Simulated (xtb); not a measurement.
# CHBrINSi (SMILES Br[Si]1(I)C=N1) at GFN2-xTB

What is the vertical singlet–triplet gap of CHBrINSi at GFN2-xTB? 

The results are computed with xtb 6.7.1.

20 further runs of the same task are left out: 20 set aside as unsound or not needed.

### Step 1. Starting point

CHBrINSi: 6 atoms, total charge 0, spin state singlet. As SMILES, `Br[Si]1(I)C=N1`. The shape is that of a PBE0-D4/def2-TZVP optimisation.

Bond lengths: Br1–Si2 2.189 Å, Si2–I3 2.399 Å, Si2–C4 1.758 Å, Si2–N5 1.765 Å, C4–N5 1.288 Å, C4–H6 1.091 Å. Angles: Br1–Si2–I3 111.7°, Br1–Si2–C4 122.7°, Br1–Si2–N5 118.4°, I3–Si2–C4 123.9°, I3–Si2–N5 119.3°, C4–Si2–N5 42.9°, Si2–C4–N5 68.8°, Si2–N5–C4 68.3°, Si2–C4–H6 162.4°, N5–C4–H6 128.8°.

### Step 2. Energy and forces at GFN2-xTB

coord reads:

```
$coord
     -3.482387302460      2.974428920161      1.445829457951  br
     -0.110171033066      0.679167569191      0.764772162636  si
      2.892981724190      1.075065192300      4.136988432031  i
      0.003401507024     -1.704910909637     -1.545795969944  c
      0.988326763179      0.363961251603     -2.368582724606  n
     -0.212783161633     -3.508843468205     -2.520327732413  h
$end
```

On the command line:

```console
$ xtb coord --json --grad --parallel 1 | tee xtb.out
```

Output:

```text
* xtb version 6.7.1
[...]
          :  # basis functions                  39          :
[...]
          :  # electrons                        28          :
[...]
          :  Hamiltonian                  GFN2-xTB          :
[...]
          :  net charge                          0          :
          :  unpaired electrons                  0          :
[...]
   *** convergence criteria satisfied after 18 iterations ***
[...]
         ::                     SUMMARY                     ::
         :::::::::::::::::::::::::::::::::::::::::::::::::::::
         :: total energy             -15.168196957029 Eh    ::
         :: gradient norm              0.065665084750 Eh/a0 ::
         :: HOMO-LUMO gap              2.161125357264 eV    ::
         ::.................................................::
         :: SCC energy               -15.288549889985 Eh    ::
         :: -> isotropic ES            0.030562080316 Eh    ::
         :: -> anisotropic ES          0.001548092370 Eh    ::
         :: -> anisotropic XC         -0.000383088280 Eh    ::
         :: -> dispersion             -0.006306853972 Eh    ::
         :: repulsion energy           0.120352932956 Eh    ::
         :: add. restraining           0.000000000000 Eh    ::
         :: total charge               0.000000000000 e     ::
         :::::::::::::::::::::::::::::::::::::::::::::::::::::
[...]
        14        2.0000           -0.3880105             -10.5583 (HOMO)
        15                         -0.3085906              -8.3972 (LUMO)
[...]
     #   Z          covCN         q      C6AA      α(0)
     1  35 br       0.874    -0.166   189.488    22.194
     2  14 si       3.402     0.515   106.250    20.284
     3  53 i        0.913    -0.105   379.626    33.635
     4   6 c        2.721     0.001    27.985     8.660
     5   7 n        1.729    -0.302    28.591     7.911
     6   1 h        0.924     0.058     2.223     2.332
[...]
     #   Z sym  total        # sym  WBO       # sym  WBO       # sym  WBO
 ---------------------------------------------------------------------------
     1  35 br   1.263 --     2 si   1.046
     2  14 si   4.020 --     1 br   1.046     3 i    1.034     5 n    1.010
                             4 c    0.898
     3  53 i    1.254 --     2 si   1.034
     4   6 c    3.888 --     5 n    1.910     6 h    0.949     2 si   0.898
     5   7 n    3.045 --     4 c    1.910     2 si   1.010
     6   1 h    0.997 --     4 c    0.949
 ---------------------------------------------------------------------------
[...]
molecular dipole:
                 x           y           z       tot (Debye)
 q only:       -0.094      -0.573       0.285
   full:       -0.212      -1.223      -0.639       3.547
molecular quadrupole (traceless):
[...]
          | TOTAL ENERGY              -15.168196957029 Eh   |
          | GRADIENT NORM               0.065665084750 Eh/α |
          | HOMO-LUMO GAP               2.161125357264 eV   |
           -------------------------------------------------
[...]
```

Standard error:

```text
normal termination of xtb
```

It took 0.046 s on 1 thread of Intel Xeon Platinum 8259CL at 2.50GHz (Skylake/Cascade Lake), shared host.

### Step 3. The triplet

coord reads:

```
$coord angs
    -1.8428000     1.5740000     0.7651000  Br
    -0.0583000     0.3594000     0.4047000  Si
     1.5309000     0.5689000     2.1892000  I
     0.0018000    -0.9022000    -0.8180000  C
     0.5230000     0.1926000    -1.2534000  N
    -0.1126000    -1.8568000    -1.3337000  H
$end
```

On the command line:

```console
$ xtb coord --chrg 0 -u 2 --json --gfn2 --grad > run.log
```

Output, cut to the lines that bear on the results:

```text
* xtb version 6.7.1
[...]
          :  # basis functions                  39          :
[...]
          :  # electrons                        28          :
[...]
          :  Hamiltonian                  GFN2-xTB          :
[...]
          :  net charge                          0          :
          :  unpaired electrons                  2          :
[...]
   *** convergence criteria satisfied after 18 iterations ***
[...]
         ::                     SUMMARY                     ::
         :::::::::::::::::::::::::::::::::::::::::::::::::::::
         :: total energy             -15.073856841865 Eh    ::
         :: gradient norm              0.156809762116 Eh/a0 ::
         :: HOMO-LUMO gap              0.282819545938 eV    ::
         ::.................................................::
         :: SCC energy               -15.194209774825 Eh    ::
         :: -> isotropic ES            0.032380664779 Eh    ::
         :: -> anisotropic ES          0.003292509764 Eh    ::
         :: -> anisotropic XC         -0.006431463239 Eh    ::
         :: -> dispersion             -0.006336327778 Eh    ::
         :: repulsion energy           0.120352932960 Eh    ::
         :: add. restraining           0.000000000000 Eh    ::
         :: total charge               0.000000000000 e     ::
         :::::::::::::::::::::::::::::::::::::::::::::::::::::
[...]
        15        0.9958           -0.2763127              -7.5189 (HOMO)
        16        0.0042           -0.2659193              -7.2360 (LUMO)
[...]
molecular dipole:
                 x           y           z       tot (Debye)
 q only:       -0.104      -0.368       0.491
   full:       -0.236      -0.934      -0.396       2.648
molecular quadrupole (traceless):
[...]
          | TOTAL ENERGY              -15.073856841865 Eh   |
          | GRADIENT NORM               0.156809762116 Eh/α |
          | HOMO-LUMO GAP               0.282819545938 eV   |
           -------------------------------------------------
[...]
```

Standard error:

```text
normal termination of xtb
```

It took 0.05 s on 1 thread of Intel Xeon Platinum 8259CL at 2.50GHz (Skylake/Cascade Lake), shared host.

### Step 4. Summary of results

Level: GFN2-xTB.

| quantity | value |
| --- | --- |
| singlet: total energy | -15.16820 Eh |
| singlet: dipole moment | 3.55 D |
| singlet: HOMO energy | -10.56 eV |
| singlet: LUMO energy | -8.40 eV |
| singlet: HOMO–LUMO gap | 2.16 eV |
| singlet: dispersion energy | -16.56 kJ/mol |
| singlet: largest force on an atom | 2.572 eV/Å |
| singlet: mean polarisability (D4 model) | 95.0 bohr³ |
| triplet: total energy | -15.07386 Eh |
| triplet: dipole moment | 2.65 D |
| triplet: HOMO energy (partly filled) | -7.52 eV |
| triplet: LUMO energy | -7.24 eV |
| triplet: dispersion energy | -16.64 kJ/mol |
| triplet: largest force on an atom | 6.562 eV/Å |
| triplet: mean polarisability (D4 model) | 95.1 bohr³ |
| vertical energy of the triplet above the singlet | 2.567 eV |

In words: The method runs without spin polarisation, so open shells lack the exchange term that lowers high spin: such gaps come out too high and can have the wrong sign. The largest force (singlet) is 2.57 eV/Å: the shape isn't a stationary point for this species at this level. At this shape the triplet lies 2.57 eV (59 kcal/mol) above the singlet. Mulliken charges (triplet) run from -0.30 on N5 to +0.54 on Si2.
